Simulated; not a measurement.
**SnH2 (triplet): trial inputs and their diagnosis**

2 inputs are run for SnH2 (triplet) as typed; the log has to tell whether the result can be used and what must change.

The runs use an electronic-structure code, Gaussian basis; the settings change from run to run.

12 further runs of the same task are left out: 3 that didn't finish, 9 set aside as unsound or not needed.

## Step 1: The geometry

The geometry is a PBE0/def2-TZVPD stationary point (not a proven minimum) of the parent state, kept for this charge and spin. No spin-orbit coupling is included. Elements past krypton take def2 core potentials.

3 atoms, charge 0, spin multiplicity 3.

Atoms are counted from 1 here; the program's logs count them from 0.

Bond lengths: Sn1–H2 1.804 Å, Sn1–H3 1.804 Å. Angles: H2–Sn1–H3 91.1°.

## Step 2: Attempt 1

Input file in.yaml:

```yaml
crystal:
  periodic: [false, false, false]
  atoms:
    - {symbol: Sn, position_ang: [0.000000, -0.021089, 0.000000]}
    - {symbol: H, position_ang: [0.000000, 1.241896, -1.288086]}
    - {symbol: H, position_ang: [0.000000, 1.241874, 1.288107]}
basis:
  gaussian: {orbitals: def2-SVPD}
magnetization: {spin_polarized: false, initial_magnetization: 2}
hamiltonian: {xc: r2scan}
correlation: {active_space: {window: {electrons: 4, orbitals: 4}}}
```

Launch:

```sh
> dft run in.yaml --threads 1 --pin off --events-out ev --progress --plain --max-ram 2393MiB
```

Output:

```text
Error: invalid value for `correlation.active_space`: it starts from restricted Hartree–Fock orbitals; set hamiltonian.xc: hf without magnetization.spin_polarized
```

Wall time 0.03 s (1 thread of Arm Neoverse V1, shared host).

Diagnosis: The run was refused. An active space is asked on a functional's orbitals. Fix: start from Hartree-Fock.

## Step 3: Attempt 2

Input file in.yaml:

```yaml
crystal:
  periodic: [false, false, false]
  atoms:
    - {symbol: Sn, position_ang: [0.000000, -0.021089, 0.000000]}
    - {symbol: H, position_ang: [0.000000, 1.241896, -1.288086]}
    - {symbol: H, position_ang: [0.000000, 1.241874, 1.288107]}
basis:
  gaussian: {orbitals: def2-SVPD}
magnetization: {spin_polarized: false, initial_magnetization: 2}
correlation: {method: ccsd, electrons: all}
nroots: 3
```

Same command.

Output:

```text
Error: YAML parse error: error: line 11 column 1: unknown field `nroots`, expected one of crystal, accuracy, basis, kpoints, hamiltonian, magnetization, projection, total_charge, correlation, batch, efield, external_charges, scf, relax, neb, saddle, md, ramp, phonons, dielectric, real_time, elastic, magnetic_configurations, gw, evaluate, workflow, output, checkpoint, execution
  --> <input>:11:1
   |
 9 | magnetization: {spin_polarized: false, initial_magnetization: 2}
10 | correlation: {method: ccsd, electrons: all}
11 | nroots: 3
   | ^ unknown field `nroots`, expected one of crystal, accuracy, basis, kpoints, hamiltonian, magnetization, projection, total_charge, correlation, batch, efield, external_charges, scf, relax, neb, saddle, md, ramp, phonons, dielectric, real_time, elastic, magnetic_configurations, gw, evaluate, workflow, output, checkpoint, execution
```

Wall time 0.03 s (1 thread of Arm Neoverse V1, shared host).

What is wrong: The run was refused. The input holds a key that the program doesn't read here. Cure: remove it or spell it as the reference does.

## Step 4: How the runs ended

```tsv
attempt	level	ended	cause	time
1	CASSCF(4,4)/def2-SVPD	refused	an active space is asked on a functional's orbitals	0.03 s
2	CCSD on ROHF/def2-SVPD	refused	the input holds a key that the program doesn't read here	0.03 s
```

2 refused.
